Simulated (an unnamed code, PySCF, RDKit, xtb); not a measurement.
# CH4InSi: from the formula to a structure, part 2 of 2

Only the formula CH4InSi is given (odd number of electrons). Aim: find the structure of lowest free energy at 298.15 K, then its properties.

xtb, the unnamed code and PySCF; isolated molecules. The steps go on from the part before.

### Step 13. Free energies and the winner

Energies in kcal/mol from c242a; G adds the thermal terms to the CCSD(T)/def2-SVP + MP2/def2-TZVPP - MP2/def2-SVP energy. The columns left of the relaxed level are at the tight-binding geometries, except for labels with r, relaxed at the screening level.

```tsv
label	SMILES	spin	r2SCAN-D4/def2-SVP	PBE0-D3(BJ)/def2-SVP	HF/def2-SVP	MP2/def2-SVP	CCSD(T)/def2-SVP + MP2/def2-TZVPP - MP2/def2-SVP	G	share at equilibrium	T1
c242a	C[SiH][In]	doublet	0.0	0.0	0.0	0.0	0.0	0.0	100.0 %	0.014
c803	[SiH2][CH2][In]	doublet	7.8	12.5	12.3	9.8	9.3	8.3	< 0.1 %	0.019
c703ar	[CH2]1[SiH2][In]1	doublet	8.2	14.7	19.1	13.1	11.2	10.0	< 0.1 %	0.018
```

Lowest found: c242a, `C[SiH][In]`, a doublet of point group Cs. Bond lengths: C1–Si3 1.903 Å, In2–Si3 2.700 Å, C1–H4 1.102 Å, C1–H5 1.102 Å, C1–H6 1.100 Å, Si3–H7 1.513 Å. Angles: C1–Si3–In2 131.3°, C1–Si3–H7 105.9°, In2–Si3–H7 122.7°, Si3–C1–H4 110.5°, Si3–C1–H5 110.5°, Si3–C1–H6 111.7°, H4–C1–H5 107.5°, H4–C1–H6 108.2°, H5–C1–H6 108.2°.

```xyz
7

C    -1.1685   -0.6471    2.4872
In    1.4196   -2.2177   -0.4334
Si   -0.3577   -0.5772    0.7673
H    -0.9260    0.2591    3.0663
H    -2.2659   -0.6990    2.3957
H    -0.8295   -1.5225    3.0606
H    -0.9090    0.6623    0.0979
```

### Step 14. Density, orbitals and dipole (PBE0/def2-TZVPD)

input.yaml

```yaml
crystal:
  periodic: [false, false, false]
  atoms:
    - {symbol: C, position_ang: [-1.168536, -0.647074, 2.487215]}
    - {symbol: In, position_ang: [1.419599, -2.217654, -0.433378]}
    - {symbol: Si, position_ang: [-0.357704, -0.577172, 0.767297]}
    - {symbol: H, position_ang: [-0.926040, 0.259128, 3.066284]}
    - {symbol: H, position_ang: [-2.265921, -0.698967, 2.395669]}
    - {symbol: H, position_ang: [-0.829547, -1.522500, 3.060609]}
    - {symbol: H, position_ang: [-0.909034, 0.662330, 0.097949]}
basis:
  gaussian:
    orbitals: def2-TZVPD
magnetization:
  spin_polarized: true
  initial_magnetization: 1
hamiltonian:
  xc: pbe0
output: {forces: true, orbitals: {seedname: orbitals}}
```

Command:

```sh
dft run input.yaml --threads 1 --pin off --max-ram 2610MiB --events-out events.jsonl --progress --plain --runs-dir runs
```

The program printed, shortened:

```text
Warning: RAYON_NUM_THREADS=1 ignored (pool sized by the plan → 1); use --threads N
Functional definition: PBE0
  name "PBE0"
[...]
1187 factors; their error is unknown
[...]
mean field -14148.96530575 eV, -519.9648844730 hartree, gradient 2.6e-5 eV, S^2 0.758701; 2 other end points of the search recorded, 0 dependent functions left out
[...]
reference -14148.96534607 eV, -519.9648859551 hartree; 23, 22 occupied and 149, 150 virtual orbitals, 1187 factors
[...]
Atom 2 at    -0.357704    -0.577172     0.767297 Å, force    -0.032867     0.018473     0.039677 eV/Å
Atom 3 at    -0.926040     0.259128     3.066284 Å, force    -0.061353    -0.228314    -0.143439 eV/Å
Atom 4 at    -2.265921    -0.698967     2.395669 Å, force     0.275132     0.012274     0.024958 eV/Å
Atom 5 at    -0.829547    -1.522500     3.060609 Å, force    -0.085860     0.224810    -0.149619 eV/Å
Atom 6 at    -0.909034     0.662330     0.097949 Å, force     0.033392    -0.088065     0.059042 eV/Å
Dipole moment:     0.094732    -0.166245     0.048944 e Å
```

Run time: 21 s. Hardware: 1 thread of Intel Xeon Platinum 8259CL at 2.50GHz (Skylake/Cascade Lake), shared host.

### Step 15. Frequencies after a tight-binding relaxation (GFN2-xTB)

start.xyz

```xyz
7
c242a
C     -1.168536    -0.647074     2.487215
In     1.419599    -2.217654    -0.433378
Si    -0.357704    -0.577172     0.767297
H     -0.926040     0.259128     3.066284
H     -2.265921    -0.698967     2.395669
H     -0.829547    -1.522500     3.060609
H     -0.909034     0.662330     0.097949
```

Command:

```sh
xtb start.xyz --gfn 2 --ohess tight --uhf 1
```

The program printed, shortened:

```text
[...]
         ::                     SUMMARY                     ::
         :::::::::::::::::::::::::::::::::::::::::::::::::::::
         :: total energy              -7.067241797228 Eh    ::
         :: gradient norm              0.000320903521 Eh/a0 ::
         :: HOMO-LUMO gap              1.204943071415 eV    ::
         ::.................................................::
         :: SCC energy                -7.136061386761 Eh    ::
         :: -> isotropic ES            0.010564274779 Eh    ::
         :: -> anisotropic ES          0.000885849774 Eh    ::
         :: -> anisotropic XC          0.001979100261 Eh    ::
         :: -> dispersion             -0.004732937625 Eh    ::
         :: repulsion energy           0.068819589533 Eh    ::
         :: add. restraining           0.000000000000 Eh    ::
         :: total charge              -0.000000000000 e     ::
         :::::::::::::::::::::::::::::::::::::::::::::::::::::
[...]
          | TOTAL ENERGY               -7.067241797228 Eh   |
          | TOTAL ENTHALPY             -7.017853566074 Eh   |
          | TOTAL FREE ENERGY          -7.055509988968 Eh   |
          | GRADIENT NORM               0.000320906503 Eh/α |
[...]
```

### Step 16. Electronic excitations (TD-CAM-B3LYP/def2-SVPD)

run.py

```python
from pyscf import gto, dft, tdscf

mol = gto.M(
    atom=[
    ('C', (-1.168536, -0.647074, 2.487215)),
    ('In', (1.419599, -2.217654, -0.433378)),
    ('Si', (-0.357704, -0.577172, 0.767297)),
    ('H', (-0.926040, 0.259128, 3.066284)),
    ('H', (-2.265921, -0.698967, 2.395669)),
    ('H', (-0.829547, -1.522500, 3.060609)),
    ('H', (-0.909034, 0.662330, 0.097949)),
],
    verbose=3,
    max_memory=1860,
    ecp={'In': 'def2-svp'},
    basis='def2-svpd',
    charge=0,
    spin=1,
)

mf = dft.UKS(mol, xc='cam-b3lyp')
mf = mf.density_fit(auxbasis='def2-universal-jkfit')
mf.grids.level = 2
mf.max_cycle = 100
mf.kernel()
if not mf.converged:
    mf = mf.newton().run(mf.mo_coeff, mf.mo_occ)

e_tot = mf.e_tot
print('E = %.10f Eh' % e_tot)

td = mf.TDA()
td.nstates = 5
td.kernel()
td.analyze()
roots = td.e * 27.211386
osc = td.oscillator_strength()
print('state   eV      nm      f')
for i, (w, f) in enumerate(zip(roots, osc), 1):
    print('%3d %9.4f %8.1f %9.5f' % (i, w, 1239.842 / w, f))
```

Command:

```sh
OMP_NUM_THREADS=1 python run.py
```

The program printed:

```text
WARN: HOMO -0.549468539898336 >= LUMO -0.549468539898338

WARN: HOMO -0.0192707605605406 >= LUMO -0.0190985020428693

converged SCF energy = -519.941377929734  <S^2> = 0.75624599  2S+1 = 2.0062363
E = -519.9413779297 Eh
Excitation energies (eV)
[1.56578366 1.76720437 1.92633958 2.6126559  2.75964156]

** Excitation energies and oscillator strengths **
state   eV      nm      f
  1    1.5658    791.8   0.00002
  2    1.7672    701.6   0.00113
  3    1.9263    643.6   0.00030
  4    2.6127    474.6   0.08643
  5    2.7596    449.3   0.01558
```

The roots found:

```tsv
excited state	energy (eV)	strength
1	1.566	0.0000
2	1.767	0.0011
3	1.926	0.0003
4	2.613	0.0864
5	2.760	0.0156
```

### Step 17. The cation at the same geometry (PBE0/def2-TZVPD)

Edit input.yaml of step 14 so:

```diff
@@ -1 +1,4 @@
+basis:
+  gaussian:
+    orbitals: def2-TZVPD
 crystal:
@@ -10,10 +13,4 @@
     - {symbol: H, position_ang: [-0.909034, 0.662330, 0.097949]}
-basis:
-  gaussian:
-    orbitals: def2-TZVPD
-magnetization:
-  spin_polarized: true
-  initial_magnetization: 1
+total_charge: 1
 hamiltonian:
   xc: pbe0
-output: {forces: true, orbitals: {seedname: orbitals}}
```

Command:

```sh
dft run input.yaml --threads 1 --pin off --max-ram 2610MiB --events-out events.jsonl --progress --plain --runs-dir runs
```

The program printed, shortened:

```text
Warning: RAYON_NUM_THREADS=1 ignored (pool sized by the plan → 1); use --threads N
[... 2 set-up lines as earlier in the session ...]
[...]
1187 factors; their error is unknown
[...]
mean field -14142.27801845 eV, -519.7191311977 hartree, gradient 5.4e-5 eV, S^2 0.000000; 0 other end points of the search recorded, 0 dependent functions left out
reference -14142.27805088 eV, -519.7191323895 hartree; 22, 22 occupied and 150, 150 virtual orbitals, 1187 factors
Total energy: -14142.27805088 eV, -519.7191323895 hartree
```

It took 5.7 s on 1 thread of Intel Xeon Platinum 8259CL at 2.50GHz (Skylake/Cascade Lake), shared host.

Difference from the parent: 6.69 eV. Only this spin of the product was run; a higher spin can lie lower.

### Step 18. The anion at the same geometry (PBE0/def2-TZVPD)

Edit input.yaml of step 17 so:

```diff
@@ -1,4 +1 @@
-basis:
-  gaussian:
-    orbitals: def2-TZVPD
 crystal:
@@ -13,4 +10,7 @@
     - {symbol: H, position_ang: [-0.909034, 0.662330, 0.097949]}
-total_charge: 1
-hamiltonian:
-  xc: pbe0
+basis:
+  gaussian: {orbitals: def2-TZVPD}
+magnetization: {spin_polarized: false, initial_magnetization: 0}
+hamiltonian: {xc: pbe0}
+total_charge: -1
+scf: {lower_state_search: "off"}
```

Command:

```sh
dft run input.yaml --threads 1 --pin off --max-ram 2610MiB --events-out events.jsonl --progress --plain --runs-dir runs
```

The program printed, shortened:

```text
Warning: RAYON_NUM_THREADS=1 ignored (pool sized by the plan → 1); use --threads N
[... 2 set-up lines as earlier in the session ...]
[...]
1187 factors; their error is unknown
[...]
mean field -14149.85837981 eV, -519.9977043397 hartree, gradient 3.4e-6 eV, S^2 0.000000; 0 other end points of the search recorded, 0 dependent functions left out
reference -14149.85841548 eV, -519.9977056504 hartree; 23, 23 occupied and 149, 149 virtual orbitals, 1187 factors
Total energy: -14149.85841548 eV, -519.9977056504 hartree
Checks for a lower state left out: stability, starts, cluster_reference, orbital_swaps, neighbouring_geometries, increment
```

Wall time 3.9 s (1 thread of Intel Xeon Platinum 8259CL at 2.50GHz (Skylake/Cascade Lake), shared host).

Parent less the species with the added electron: 0.89 eV.

### Step 19. The quartet at the same geometry (PBE0/def2-TZVPD)

Edit input.yaml of step 18 so:

```diff
@@ -1 +1,4 @@
+basis:
+  gaussian:
+    orbitals: def2-TZVPD
 crystal:
@@ -10,7 +13,6 @@
     - {symbol: H, position_ang: [-0.909034, 0.662330, 0.097949]}
-basis:
-  gaussian: {orbitals: def2-TZVPD}
-magnetization: {spin_polarized: false, initial_magnetization: 0}
-hamiltonian: {xc: pbe0}
-total_charge: -1
-scf: {lower_state_search: "off"}
+magnetization:
+  spin_polarized: true
+  initial_magnetization: 3
+hamiltonian:
+  xc: pbe0
```

Command:

```sh
dft run input.yaml --threads 1 --pin off --max-ram 2610MiB --events-out events.jsonl --progress --plain --runs-dir runs
```

The program printed, shortened:

```text
Warning: RAYON_NUM_THREADS=1 ignored (pool sized by the plan → 1); use --threads N
[... 2 set-up lines as earlier in the session ...]
[...]
1187 factors; their error is unknown
[...]
mean field -14147.20541154 eV, -519.9002095539 hartree, gradient 1.8e-5 eV, S^2 3.758709; 2 other end points of the search recorded, 0 dependent functions left out
reference -14147.20545602 eV, -519.9002111886 hartree; 24, 21 occupied and 148, 151 virtual orbitals, 1187 factors
Total energy: -14147.20545602 eV, -519.9002111886 hartree
```

Wall time 15 s (1 thread of Intel Xeon Platinum 8259CL at 2.50GHz (Skylake/Cascade Lake), shared host).

It lies 1.76 eV above the doublet.

### Step 20. Stability of the SCF solution (PBE0/def2-SVP)

run.py

```python
from pyscf import gto, dft

mol = gto.M(
    atom='''
C       -1.168536      -0.647074       2.487215
In       1.419599      -2.217654      -0.433378
Si      -0.357704      -0.577172       0.767297
H       -0.926040       0.259128       3.066284
H       -2.265921      -0.698967       2.395669
H       -0.829547      -1.522500       3.060609
H       -0.909034       0.662330       0.097949
''',
    verbose=3,
    max_memory=1860,
    ecp={'In': 'def2-svp'},
    spin=1,
    basis='def2-svp',
)

mf = dft.UKS(mol, xc='pbe0')
mf = mf.density_fit(auxbasis='def2-universal-jkfit')
mf.max_cycle = 100
mf.grids.level = 3
mf.kernel()
if not mf.converged:
    mf = mf.newton().run(mf.mo_coeff, mf.mo_occ)

e_final = mf.e_tot
print(f'total energy: {e_final:.8f} hartree')
mo_i, mo_e, stable_i, stable_e = mf.stability(internal=True, external=True, return_status=True)
print('stable: internal', stable_i, 'external', stable_e)
```

Command:

```sh
OMP_NUM_THREADS=1 python run.py
```

The program printed:

```text
WARN: HOMO -0.576898223674164 >= LUMO -0.576898223674164

converged SCF energy = -519.816121769474  <S^2> = 0.75677995  2S+1 = 2.0067685
total energy: -519.81612177 hartree
<class 'pyscf.df.df_jk.DFUKS'> wavefunction is stable in the internal stability analysis
<class 'pyscf.df.df_jk.DFUKS'> wavefunction is stable in the real -> complex stability analysis
<class 'pyscf.df.df_jk.DFUKS'> wavefunction has an UHF/UKS -> GHF/GKS instability
stable: internal True external False
```

The stability test raises a flag; for an open shell a flag towards a general spinor solution can be the free rotation of the spin.

### Step 21. Results

What follows sums up all 2 parts.

| quantity | value |
| --- | --- |
| lowest structure found | C[SiH][In], doublet, Cs |
| next finalist | [SiH2][CH2][In], doublet, 8.3 kcal/mol higher in G |
| share at equilibrium, among the finalists | 100.0 % |
| funnel | 58 starts, 29 minima at GFN2-xTB, 15 screening runs, 2 rescued, 4 relaxed, 3 ranked |
| harmonic wavenumbers, lowest and highest (PBE0-D3(BJ)/def2-SVP) | 48 and 3165 cm⁻¹ |
| rotational constants, same geometry | 0.8061, 0.04781, 0.04552 cm⁻¹ |
| dipole moment (PBE0/def2-TZVPD) | 0.95 D |
| HOMO energy (highest over α and β) (PBE0/def2-TZVPD) | -4.92 eV |
| LUMO energy (lowest over α and β) (PBE0/def2-TZVPD) | -2.33 eV |
| lowest excitation (TD-CAM-B3LYP/def2-SVPD) | 1.57 eV (f = 0.000) |
| strongest of the states computed, same level | 2.61 eV (f = 0.086) |
| vertical ionisation energy (to the singlet cation) | 6.69 eV |
| vertical electron affinity | 0.89 eV |
| vertical quartet less doublet | +1.76 eV |

What this shows: `C[SiH][In]` comes out lowest. The margin of 8.3 kcal/mol over the next finalist is beyond the usual error of the last level; it says nothing of structures that weren't ranked. r2SCAN-D4/def2-SVP, PBE0-D3(BJ)/def2-SVP, HF/def2-SVP and MP2/def2-SVP already put its bonding pattern lowest among the structures in one piece. Spin-orbit coupling, which matters for elements this heavy, is left out. 3 minima inside the window were never screened. The stability test raises a flag; for an open shell a flag towards a general spinor solution can be the free rotation of the spin. The search is not exhaustive (a finite list of starts, one conformer a finalist), so a lower isomer can't be ruled out. Patterns outside the rules of the enumeration were met only by chance.
